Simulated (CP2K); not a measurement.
# BClF2 (chlorodifluoroborane) at PM3

What is the vertical ionisation energy of BClF2 (chlorodifluoroborane) at PM3? 

The calculation is run with CP2K 2026.2.

4 further runs of the same task are left out: 2 that didn't finish, 2 set aside as unsound or not needed.

## Step 1: The system as given

BClF2: 4 atoms, total charge 0, spin state singlet. As SMILES, `FB(F)Cl`. Geometry: relaxed at PBE0-D4/def2-TZVP.

Bond lengths: F1–B2 1.310 Å, B2–F3 1.310 Å, B2–Cl4 1.740 Å. Angles: F1–B2–F3 119.0°, F1–B2–Cl4 120.5°, F3–B2–Cl4 120.5°.

## Step 2: The energy at PM3

molecule.xyz reads:

```xyz
4

F     -0.173700    -1.254300    -0.546300
B     -0.067100    -0.041300    -0.062000
F     -1.011600     0.830100    -0.317700
Cl     1.307900     0.405300     0.905700
```

job.inp reads:

```
&GLOBAL
   PROJECT_NAME job
   RUN_TYPE ENERGY
   PRINT_LEVEL MEDIUM
&END

&FORCE_EVAL
   METHOD Quickstep
   &DFT
      CHARGE 0
      MULTIPLICITY 1
      &QS
         METHOD PM3
         EPS_DEFAULT 1.0E-10
         &SE
            &COULOMB
               CUTOFF [angstrom] 50
               RC_RANGE [angstrom] 0
            &END
            &EXCHANGE
               CUTOFF [angstrom] 50
               RC_RANGE [angstrom] 0
            &END
         &END
      &END
      &POISSON
         PERIODIC NONE
         POISSON_SOLVER ANALYTIC
      &END
      &SCF
         SCF_GUESS ATOMIC
         EPS_SCF 1.0E-06
         MAX_SCF 80
         ADDED_MOS 8
         &DIAGONALIZATION
            ALGORITHM STANDARD
         &END
         &MIXING
            METHOD DIRECT_P_MIXING
            ALPHA 0.4
         &END
      &END
      &PRINT
         &MOMENTS
            PERIODIC F
            REFERENCE COM
            MAX_MOMENT 1
         &END
         &MO ON
            ENERGIES T
            OCCUPATION_NUMBERS T
            NDIGITS 6
            &EACH
               QS_SCF 0
            &END
            ADD_LAST NUMERIC
         &END
         &HIRSHFELD OFF
         &END
      &END
   &END
   &SUBSYS
      &CELL
         ABC [angstrom] 10.3 10.1 9.5
         PERIODIC NONE
      &END
      &TOPOLOGY
         COORD_FILE_NAME molecule.xyz
         COORD_FILE_FORMAT XYZ
         &CENTER_COORDINATES
         &END
      &END
   &END
&END
```

Run with:

```bash
$ OMP_NUM_THREADS=1 cp2k.psmp job.inp > job.out
```

Standard output:

```text
CP2K| version string:                                       CP2K version 2026.2
[...]
 GLOBAL| Method name                                                        CP2K
[...]
 GLOBAL| Run type                                                         ENERGY
[...]
 *** WARNING in qs_environment.F:2210 :: More added MOs requested than     ***
 *** available. The full set of unoccupied MOs will be used. Use           ***
 *** 'ADDED_MOS -1' to always use all available MOs and to get rid of this ***
[...]
                             - Atoms:                                          4
[...]
                             - Spherical basis functions:                     16
[...]
 Number of electrons:                                                         24
[...]
     1 P_Mix/Diag. 0.40E+00    0.0     0.54227890       -43.5178584175 -4.35E+01
[...]
    17 DIIS/Diag.  0.48E-07    0.0     0.00000008       -46.3073975386 -1.95E-12
  *** SCF run converged in    17 steps ***
  Core-core repulsion energy [eV]:                           1218.98341203731047
  Core Hamiltonian energy [eV]:                             -2122.40693449713308
  Two-electron integral energy [eV]:                         -713.32969472145055
  Electronic energy [eV]:                                   -2479.07178185785824
  Total energy [eV]:                                        -1260.08836982054800
  Atomic reference energy [eV]:                              1251.11904848971744
  Heat of formation [kcal/mol]:                              -206.83747995698408
[...]
 SE_DIPOLE| Moment [Debye]          0.80713835       0.26130301       0.56742025
 SE_DIPOLE| Derivative [a.u.]       0.00000000       0.00000000       0.00000000
 ENERGY| Total FORCE_EVAL ( QS ) energy [hartree]            -46.307397538583579
[...]
```

It took 0.3 s on 1 thread of Arm Neoverse V1, shared host.

## Step 3: The doublet cation

molecule.xyz is that of step 2.

qs.inp reads:

```
&GLOBAL
 PROJECT_NAME qs
 RUN_TYPE ENERGY
 PRINT_LEVEL MEDIUM
&END GLOBAL

&FORCE_EVAL
 METHOD QUICKSTEP
 &DFT
  CHARGE 1
  MULTIPLICITY 2
  UNRESTRICTED_KOHN_SHAM T
  &QS
   METHOD PM3
   EPS_DEFAULT 1.0E-10
   &SE
    &COULOMB
     CUTOFF [angstrom] 50
     RC_RANGE [angstrom] 0
    &END COULOMB
    &EXCHANGE
     CUTOFF [angstrom] 50
     RC_RANGE [angstrom] 0
    &END EXCHANGE
   &END SE
  &END QS
  &POISSON
   PERIODIC NONE
   POISSON_SOLVER ANALYTIC
  &END POISSON
  &SCF
   SCF_GUESS ATOMIC
   EPS_SCF 1.0E-06
   MAX_SCF 80
   ADDED_MOS 8
   &DIAGONALIZATION
    ALGORITHM STANDARD
   &END DIAGONALIZATION
   &MIXING
    METHOD DIRECT_P_MIXING
    ALPHA 0.4
   &END MIXING
  &END SCF
  &PRINT
   &MOMENTS
    PERIODIC F
    REFERENCE COM
    MAX_MOMENT 1
   &END MOMENTS
   &MO ON
    ENERGIES T
    OCCUPATION_NUMBERS T
    NDIGITS 6
    &EACH
     QS_SCF 0
    &END EACH
    ADD_LAST NUMERIC
   &END MO
   &HIRSHFELD OFF
   &END HIRSHFELD
  &END PRINT
 &END DFT
 &SUBSYS
  &CELL
   ABC 10.3 10.1 9.5
   PERIODIC NONE
  &END CELL
  &TOPOLOGY
   COORD_FILE_NAME molecule.xyz
   COORD_FILE_FORMAT XYZ
   &CENTER_COORDINATES
   &END CENTER_COORDINATES
  &END TOPOLOGY
 &END SUBSYS
&END FORCE_EVAL
```

Run with:

```bash
$ OMP_NUM_THREADS=1 cp2k.psmp qs.inp > qs.out
```

Standard output:

```text
CP2K| version string:                                       CP2K version 2026.2
[...]
 GLOBAL| Method name                                                        CP2K
[...]
 GLOBAL| Run type                                                         ENERGY
[...]
 *** WARNING in qs_environment.F:2191 :: More ADDED_MOs requested for beta ***
 *** spin than available.                                                  ***
 *** WARNING in qs_environment.F:2210 :: More added MOs requested than     ***
 *** available. The full set of unoccupied MOs will be used. Use           ***
 *** 'ADDED_MOS -1' to always use all available MOs and to get rid of this ***
[...]
                             - Atoms:                                          4
[...]
                             - Spherical basis functions:                     16
[...]
 Number of electrons:                                                         12
[...]
     1 P_Mix/Diag. 0.40E+00    0.0     0.70489866       -42.8563527158 -4.29E+01
[...]
    15 DIIS/Diag.  0.64E-07    0.0     0.00000020       -45.8847747416 -2.56E-11
  *** SCF run converged in    15 steps ***
  Core-core repulsion energy [eV]:                           1218.98341203731047
  Core Hamiltonian energy [eV]:                             -2060.08006142481963
  Two-electron integral energy [eV]:                         -814.98313855460731
  Electronic energy [eV]:                                   -2467.57163070212346
  Total energy [eV]:                                        -1248.58821866481276
  Atomic reference energy [eV]:                              1251.11904848971744
  Heat of formation [kcal/mol]:                                58.36232685564902
[...]
 SE_DIPOLE| Moment [Debye]         -3.55928873      -1.15708048      -2.50580315
 SE_DIPOLE| Derivative [a.u.]       0.00000000       0.00000000       0.00000000
 ENERGY| Total FORCE_EVAL ( QS ) energy [hartree]            -45.884774741582227
[...]
```

Wall time 0.3 s (1 thread of Arm Neoverse V1, shared host).

## Step 4: Results

At PM3:

```
                                          quantity            value
                       singlet BClF2: total energy     -46.30740 Eh
                      singlet BClF2: dipole moment           1.02 D
                        singlet BClF2: HOMO energy        -11.61 eV
                        singlet BClF2: LUMO energy         -1.20 eV
                      singlet BClF2: HOMO–LUMO gap         10.41 eV
                  singlet BClF2: heat of formation  -206.8 kcal/mol
                      doublet cation: total energy     -45.88477 Eh
doublet cation: HOMO energy (highest over α and β)        -18.86 eV
 doublet cation: LUMO energy (lowest over α and β)        -11.39 eV
                 doublet cation: heat of formation    58.4 kcal/mol
vertical ionisation energy (to the doublet cation)        11.500 eV
```

In words: Removing an electron at fixed nuclei costs 11.50 eV (265 kcal/mol).
